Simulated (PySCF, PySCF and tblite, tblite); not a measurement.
**C₈H₄F₂S₂: telling isomers apart by computed NMR**

Can the signals of one isomer of C₈H₄F₂S₂ be assigned among several candidates?

Programs: PySCF 2.14.0 with density-fitted response routines of our own, and tblite 0.8.0. All values are computed, except where a source is named. Atoms count from 0 throughout.

### 1 The molecule as given

16 atoms, charge 0, multiplicity 1; geometry from: MMFF94s geometry. This is the first candidate.

Bonds of the start (Å): C0–C1 1.38, C0–C4 1.40, C0–H12 1.09, C10–F11 1.34, C1–H13 1.07, C1–S2 1.72, C3–C4 1.38, C3–C6 1.44, C4–F5 1.34, C6–C10 1.37, C6–S7 1.73, C8–C9 1.38, C8–H14 1.07, C9–C10 1.41, C9–H15 1.08, S2–C3 1.71, S7–C8 1.71.

### 2 GFN2-xTB relaxation, isomer A, conformer 1

The job: settings as JSON, then the geometry in Å.

```
{"job": {"xc": "GFN2-xTB", "basis": "xTB", "kind": "relax"}, "charge": 0, "multiplicity": 1}
C     -2.928600    -0.780700     0.057500
C     -3.124200     0.552400     0.368800
S     -1.624900     1.390300     0.476400
C     -0.717300    -0.004400     0.076800
C     -1.565700    -1.083900    -0.097800
F     -1.155700    -2.316500    -0.435600
C      0.724000     0.025400     0.004100
S      1.692700    -1.314700     0.502600
C      3.152600    -0.510500     0.130400
C      2.919200     0.758300    -0.354700
C      1.536000     1.045500    -0.423900
F      1.080400     2.220400    -0.879000
H     -3.748700    -1.489000    -0.044800
H     -4.047200     1.064700     0.558300
H      4.094200    -0.991300     0.289500
H      3.705600     1.443100    -0.644700
```

On the command line:

```
$ OMP_NUM_THREADS=1 python ens_run.py task.json out
```

The driver reads the study from task.json and runs its stages one after another.

The log of the run:

```text
step      E/eV     max force
  0    -954.89374    1.151
  1    -954.93385    0.476
  2    -954.94276    0.146
  3    -954.94526    0.113
  4    -954.94725    0.117
  5    -954.94899    0.127
  6    -954.95051    0.095
  7    -954.95144    0.066
  8    -954.95208    0.063
  9    -954.95267    0.065
 10    -954.95319    0.066
 11    -954.95355    0.043
 12    -954.95383    0.048
 13    -954.95419    0.049
 14    -954.95471    0.077
 15    -954.95530    0.076
 16    -954.95584    0.056
 17    -954.95634    0.058
 18    -954.95700    0.073
 19    -954.95810    0.130
 20    -954.95996    0.177
 21    -954.96296    0.192
 22    -954.96757    0.184
 23    -954.97402    0.213
 24    -954.98140    0.209
 25    -954.98721    0.240
 26    -954.98948    0.212
 27    -954.99332    0.170
 28    -954.99561    0.114
 29    -954.99837    0.095
 30    -955.00089    0.089
 31    -955.00281    0.094
 32    -955.00400    0.070
 33    -955.00478    0.070
 34    -955.00548    0.074
 35    -955.00601    0.063
 36    -955.00634    0.040
 37    -955.00634    0.040
 38    -955.00646    0.031
 39    -955.00667    0.026
 40    -955.00672    0.022
 41    -955.00682    0.022
 42    -955.00685    0.016
 43    -955.00689    0.017
 44    -955.00691    0.012
 45    -955.00694    0.010
 46    -955.00695    0.010
 47    -955.00697    0.011
 48    -955.00699    0.012
 49    -955.00701    0.013
 50    -955.00704    0.012
 51    -955.00707    0.012
 52    -955.00710    0.015
 53    -955.00712    0.016
 54    -955.00714    0.014
 55    -955.00716    0.011
 56    -955.00718    0.012
 57    -955.00720    0.015
 58    -955.00723    0.016
 59    -955.00725    0.013
 60    -955.00727    0.009
 61    -955.00728    0.009
 62    -955.00729    0.009
 63    -955.00730    0.008
 64    -955.00730    0.008
 65    -955.00731    0.006
 66    -955.00731    0.006
 67    -955.00732    0.006
 68    -955.00732    0.006
 69    -955.00733    0.005
 70    -955.00733    0.004
 71    -955.00733    0.006
 72    -955.00734    0.007
 73    -955.00735    0.008
 74    -955.00736    0.007
 75    -955.00737    0.007
 76    -955.00737    0.006
 77    -955.00738    0.007
 78    -955.00739    0.008
 79    -955.00740    0.009
 80    -955.00741    0.010
 81    -955.00742    0.008
 82    -955.00743    0.006
 83    -955.00743    0.006
 84    -955.00744    0.006
 85    -955.00744    0.006
 86    -955.00745    0.005
 87    -955.00745    0.005
 88    -955.00745    0.004
```

Relaxing gained 0.114 eV and moved the atoms by 0.38 Å on average (rms).

**GFN2-xTB relaxation, isomer A, conformer 2**

The job: settings as JSON, then the geometry in Å.

```
{"job": {"xc": "GFN2-xTB", "basis": "xTB", "kind": "relax"}, "charge": 0, "multiplicity": 1}
C     -2.926500    -0.484900    -0.161200
C     -3.148200     0.750200     0.415400
S     -1.661700     1.523000     0.820900
C     -0.725400     0.230700     0.198100
C     -1.554700    -0.766700    -0.271900
F     -1.115000    -1.915300    -0.812800
C      0.718600     0.239000     0.208700
S      1.644900     0.970600     1.476400
C      3.131300     0.526700     0.746300
C      2.937900    -0.159600    -0.427600
C      1.563200    -0.321200    -0.722900
F      1.141200    -0.953100    -1.826400
H     -3.734000    -1.140600    -0.474200
H     -4.083300     1.225100     0.641200
H      4.057900     0.809300     1.219200
H      3.746100    -0.524200    -1.040400
```

The log of the run:

```text
step      E/eV     max force
  0    -954.86534    1.096
  1    -954.89749    0.469
  2    -954.90684    0.209
  3    -954.91040    0.125
  4    -954.91242    0.103
  5    -954.91400    0.090
  6    -954.91487    0.069
  7    -954.91537    0.050
  8    -954.91572    0.041
  9    -954.91599    0.042
 10    -954.91618    0.034
 11    -954.91618    0.034
 12    -954.91625    0.024
 13    -954.91639    0.027
 14    -954.91646    0.026
 15    -954.91661    0.028
 16    -954.91670    0.027
 17    -954.91680    0.024
 18    -954.91688    0.020
 19    -954.91696    0.022
 20    -954.91705    0.025
 21    -954.91713    0.028
 22    -954.91719    0.022
 23    -954.91723    0.019
 24    -954.91727    0.020
 25    -954.91732    0.019
 26    -954.91736    0.022
 27    -954.91743    0.022
 28    -954.91753    0.028
 29    -954.91768    0.036
 30    -954.91785    0.031
 31    -954.91797    0.028
 32    -954.91806    0.023
 33    -954.91814    0.020
 34    -954.91821    0.022
 35    -954.91826    0.016
 36    -954.91829    0.011
 37    -954.91832    0.011
 38    -954.91834    0.012
 39    -954.91837    0.014
 40    -954.91840    0.013
 41    -954.91842    0.015
 42    -954.91846    0.019
 43    -954.91850    0.025
 44    -954.91854    0.024
 45    -954.91858    0.016
 46    -954.91863    0.016
 47    -954.91868    0.018
 48    -954.91875    0.026
 49    -954.91885    0.030
 50    -954.91895    0.030
 51    -954.91906    0.034
 52    -954.91920    0.032
 53    -954.91934    0.030
 54    -954.91942    0.018
 55    -954.91945    0.010
 56    -954.91947    0.010
 57    -954.91948    0.009
 58    -954.91950    0.010
 59    -954.91951    0.006
 60    -954.91951    0.004
 61    -954.91951    0.004
```

Gain 0.054 eV; displacement 0.08 Å root mean square.

### 3 Shieldings, isomer A, conformer 1: PBE0/pcSseg-1

The job: settings as JSON, then the geometry in Å.

```
{"job": {"xc": "PBE0", "basis": "pcSseg-1", "kind": "nmr", "pop": true}, "charge": 0, "multiplicity": 1}
C     -2.919588    -0.780885     0.180191
C     -3.125651     0.559576     0.097514
S     -1.662917     1.448257    -0.036914
C     -0.713788    -0.006248     0.016254
C     -1.549110    -1.092825     0.133856
F     -1.092736    -2.354284     0.198769
C      0.713141     0.009208    -0.058873
S      1.661752    -1.445276     0.004875
C      3.124269    -0.558616    -0.143935
C      2.918658     0.781165    -0.238273
C      1.548502     1.094325    -0.189220
F      1.092523     2.355325    -0.265282
H     -3.691320    -1.522281     0.269314
H     -4.058845     1.085228     0.106560
H      4.057064    -1.084944    -0.152884
H      3.690446     1.521220    -0.338055
```

The log of the run:

```text
coarse grid: 16592 points
cycle   1  E = -1302.2279711988  dE =  2.583e+00  |g| = 5.905e-01  |ddm| = 4.640e+00
cycle   2  E = -1302.1924206416  dE =  3.555e-02  |g| = 7.645e-01  |ddm| = 1.221e+00
cycle   3  E = -1302.2884559426  dE = -9.604e-02  |g| = 1.113e-01  |ddm| = 7.588e-01
cycle   4  E = -1302.2900444843  dE = -1.589e-03  |g| = 7.313e-02  |ddm| = 1.943e-01
cycle   5  E = -1302.2914138698  dE = -1.369e-03  |g| = 1.308e-02  |ddm| = 8.796e-02
cycle   6  E = -1302.2914459642  dE = -3.209e-05  |g| = 5.418e-03  |ddm| = 1.654e-02
cycle   7  E = -1302.2914528886  dE = -6.924e-06  |g| = 1.125e-03  |ddm| = 7.304e-03
final grid: 157856 points
cycle   8  E = -1302.3787106782  dE = -3.486e-05  |g| = 1.217e-02  |ddm| = 6.171e-02
cycle   9  E = -1302.3786648840  dE =  4.579e-05  |g| = 1.830e-02  |ddm| = 3.297e-02
cycle  10  E = -1302.3787468898  dE = -8.201e-05  |g| = 1.250e-03  |ddm| = 2.211e-02
cycle  11  E = -1302.3787471548  dE = -2.649e-07  |g| = 4.030e-04  |ddm| = 1.424e-03
cycle  12  E = -1302.3787471875  dE = -3.268e-08  |g| = 1.398e-04  |ddm| = 5.118e-04
cycle  13  E = -1302.3787471914  dE = -3.942e-09  |g| = 6.887e-05  |ddm| = 2.108e-04
cycle  14  E = -1302.3787471926  dE = -1.213e-09  |g| = 1.303e-05  |ddm| = 9.458e-05
cycle  15  E = -1302.3787471927  dE = -4.275e-11  |g| = 3.829e-06  |ddm| = 1.920e-05
converged SCF energy = -1302.3787471927

GIAO shielding tensors (ppm)
atom      isotropic    diamagn.    paramagn.     s11        s22        s33       span
  0 C       64.678     255.880    -191.203     -7.494     50.489    151.039    158.533
  1 C       57.144     265.264    -208.120    -41.202     56.021    156.612    197.814
  2 S      309.035    1056.534    -747.499    166.039    351.406    409.662    243.623
  3 C       63.280     262.479    -199.199      8.519     41.010    140.312    131.792
  4 C       24.120     244.179    -220.059    -22.177     34.153     60.385     82.562
  5 F      310.339     475.601    -165.262    209.358    296.496    425.162    215.804
  6 C       63.277     262.473    -199.197      8.532     41.004    140.294    131.763
  7 S      308.998    1056.539    -747.541    165.884    351.396    409.714    243.830
  8 C       57.131     265.262    -208.131    -41.220     55.993    156.620    197.841
  9 C       64.670     255.898    -191.228     -7.502     50.492    151.019    158.521
 10 C       24.119     244.177    -220.058    -22.167     34.134     60.390     82.557
 11 F      310.380     475.589    -165.208    209.323    296.593    425.224    215.901
 12 H       24.706      29.055      -4.348     21.266     25.474     27.379      6.113
 13 H       24.708      30.399      -5.691     21.739     24.727     27.659      5.920
 14 H       24.709      30.402      -5.693     21.740     24.728     27.660      5.920
 15 H       24.705      29.047      -4.342     21.265     25.473     27.378      6.113
```

It took 48 s on 1 thread of Arm Neoverse V2, shared host.

Key values: HOMO -6.16 eV, LUMO -1.50 eV; dipole 0.00 D.

The fields below are evaluated on a grid from the run's orbitals.

Frontier orbitals at PBE0/pcSseg-1, with the share of their density that lies nearest to each atom:

| orbital | energy (eV) | lies on |
| --- | --- | --- |
| HOMO | -6.16 | 6 C atoms about 13 % each |
| LUMO | -1.50 | C1, C8 about 13 % each; S2, S7 about 10 % each; 4 C atoms about 9 % each |

ELF in a plane through or near 16 of the atoms.

Ten even steps from '0' (0.00) to '9' (1.00):
```
0000000000000000000000000000
0000000000000000000000000000
0000000000000000000000000000
0000000002432003552000000000
0000000016876206885100000000
0000286005828418866217981000
0001999502776126264559995000
0004999866232026117749995000
0001899258366248857477861000
0000025334371554411786100000
0000016871137463734435200000
0001686536488426658539981000
0005999487226202407689994000
0006999554426216772059991000
0001897126688148585006830000
0000010015887026786100000000
0000000002553002342000000000
0000000000000000000000000000
0000000000000000000000000000
0000000000000000000000000000
```
The map spans 13.1 Å across and 9.7 Å up, centred on the molecule. Atoms in the plane (x, y in Å): C0 (3.0, -0.5), C1 (3.1, 0.8), S2 (1.5, 1.6), C3 (0.7, 0.1), C4 (1.6, -1.0), F5 (1.3, -2.3), C6 (-0.7, -0.1), S7 (-1.5, -1.6), C8 (-3.1, -0.8), C9 (-3.0, 0.5), C10 (-1.6, 1.0), F11 (-1.3, 2.3), H12 (3.8, -1.2), H13 (4.0, 1.4), H14 (-3.9, -1.4), H15 (-3.8, 1.2).

log10 of the density (e/Å³) in the same plane.

Ten even steps from '0' (-4.0) to '9' (2.2):
```
0000000000000000000000000000
0000000000000001110000000000
0000000002232112222100000000
0000000134454333443321100000
0000112235665444554332221000
0001233345786545665544432100
0012355545676556786556543100
0013466666765456676666643200
0013466766866556666686543100
0012356766667668655666532100
0012356665568667666676532100
0013456966666556686676643100
0023466666766545676666643100
0013456556876556765455432100
0012344455665457975433321000
0001222334554345665322110000
0000011233443334544310000000
0000000012222112322100000000
0000000001111000000000000000
0000000000000000000000000000
```
The map spans 13.1 Å across and 9.7 Å up, centred on the molecule. Atoms in the plane (x, y in Å): C0 (3.0, -0.5), C1 (3.1, 0.8), S2 (1.5, 1.6), C3 (0.7, 0.1), C4 (1.6, -1.0), F5 (1.3, -2.3), C6 (-0.7, -0.1), S7 (-1.5, -1.6), C8 (-3.1, -0.8), C9 (-3.0, 0.5), C10 (-1.6, 1.0), F11 (-1.3, 2.3), H12 (3.8, -1.2), H13 (4.0, 1.4), H14 (-3.9, -1.4), H15 (-3.8, 1.2).

On the surface of density 0.002 e/bohr³ the electrostatic potential runs from -0.60 V near F5 to 1.28 V near H14.

### 4 Shieldings, isomer A, conformer 2: PBE0/pcSseg-1

The job: settings as JSON, then the geometry in Å.

```
{"job": {"xc": "PBE0", "basis": "pcSseg-1", "kind": "nmr", "pop": false}, "charge": 0, "multiplicity": 1}
C     -2.948702    -0.445132    -0.173256
C     -3.124616     0.732662     0.477607
S     -1.635503     1.480961     0.891755
C     -0.720092     0.187765     0.175833
C     -1.582579    -0.749798    -0.339033
F     -1.180583    -1.890325    -0.910917
C      0.714409     0.201963     0.180202
S      1.602806     1.039901     1.417638
C      3.107081     0.583966     0.726153
C      2.955561    -0.168528    -0.393048
C      1.595976    -0.379976    -0.698528
F      1.216522    -1.055648    -1.788903
H     -3.738553    -1.083710    -0.522212
H     -4.045204     1.211640     0.743299
H      4.017594     0.902324     1.192059
H      3.758284    -0.559121    -0.990060
```

The log of the run:

```text
coarse grid: 16592 points
cycle   1  E = -1302.2201348563  dE =  2.584e+00  |g| = 6.026e-01  |ddm| = 4.620e+00
cycle   2  E = -1302.1758004883  dE =  4.433e-02  |g| = 8.029e-01  |ddm| = 1.370e+00
cycle   3  E = -1302.2834120273  dE = -1.076e-01  |g| = 1.185e-01  |ddm| = 8.896e-01
cycle   4  E = -1302.2853214666  dE = -1.909e-03  |g| = 7.613e-02  |ddm| = 2.092e-01
cycle   5  E = -1302.2867667723  dE = -1.445e-03  |g| = 1.454e-02  |ddm| = 9.103e-02
cycle   6  E = -1302.2868068583  dE = -4.009e-05  |g| = 6.161e-03  |ddm| = 1.994e-02
cycle   7  E = -1302.2868160007  dE = -9.142e-06  |g| = 1.385e-03  |ddm| = 8.141e-03
final grid: 157856 points
cycle   8  E = -1302.3758906890  dE = -3.314e-05  |g| = 1.137e-02  |ddm| = 4.453e-02
cycle   9  E = -1302.3758474573  dE =  4.323e-05  |g| = 1.741e-02  |ddm| = 2.975e-02
cycle  10  E = -1302.3759209070  dE = -7.345e-05  |g| = 1.392e-03  |ddm| = 2.106e-02
cycle  11  E = -1302.3759213660  dE = -4.590e-07  |g| = 5.799e-04  |ddm| = 2.414e-03
cycle  12  E = -1302.3759214480  dE = -8.201e-08  |g| = 1.014e-04  |ddm| = 6.544e-04
cycle  13  E = -1302.3759214487  dE = -7.262e-10  |g| = 7.094e-05  |ddm| = 1.658e-04
cycle  14  E = -1302.3759214500  dE = -1.225e-09  |g| = 1.503e-05  |ddm| = 9.167e-05
cycle  15  E = -1302.3759214500  dE = -5.730e-11  |g| = 4.958e-06  |ddm| = 2.464e-05
converged SCF energy = -1302.3759214500

GIAO shielding tensors (ppm)
atom      isotropic    diamagn.    paramagn.     s11        s22        s33       span
  0 C       62.330     256.493    -194.163     -9.983     49.582    147.392    157.375
  1 C       56.481     264.607    -208.126    -37.129     49.696    156.877    194.006
  2 S      312.350    1056.557    -744.207    169.580    376.463    391.006    221.426
  3 C       64.354     261.880    -197.526     10.289     47.994    134.778    124.489
  4 C       24.279     241.814    -217.535    -26.268     33.849     65.257     91.526
  5 F      298.966     475.719    -176.754    191.167    286.311    419.419    228.252
  6 C       64.352     261.884    -197.533     10.281     47.994    134.781    124.500
  7 S      312.432    1056.557    -744.125    169.574    376.706    391.016    221.441
  8 C       56.485     264.602    -208.117    -37.100     49.690    156.864    193.964
  9 C       62.339     256.491    -194.152     -9.957     49.571    147.404    157.361
 10 C       24.271     241.823    -217.552    -26.287     33.850     65.250     91.537
 11 F      298.979     475.717    -176.738    191.190    286.286    419.461    228.270
 12 H       24.728      29.284      -4.556     21.464     25.400     27.320      5.856
 13 H       24.728      30.081      -5.354     21.726     24.424     28.033      6.306
 14 H       24.728      30.081      -5.353     21.726     24.424     28.034      6.308
 15 H       24.728      29.284      -4.556     21.464     25.401     27.319      5.854
```

It took 38 s on 1 thread of Arm Neoverse V2, shared host.

This run: HOMO -6.27 eV, LUMO -1.49 eV; dipole 1.58 D.

(Continued in part 2 of 4.)
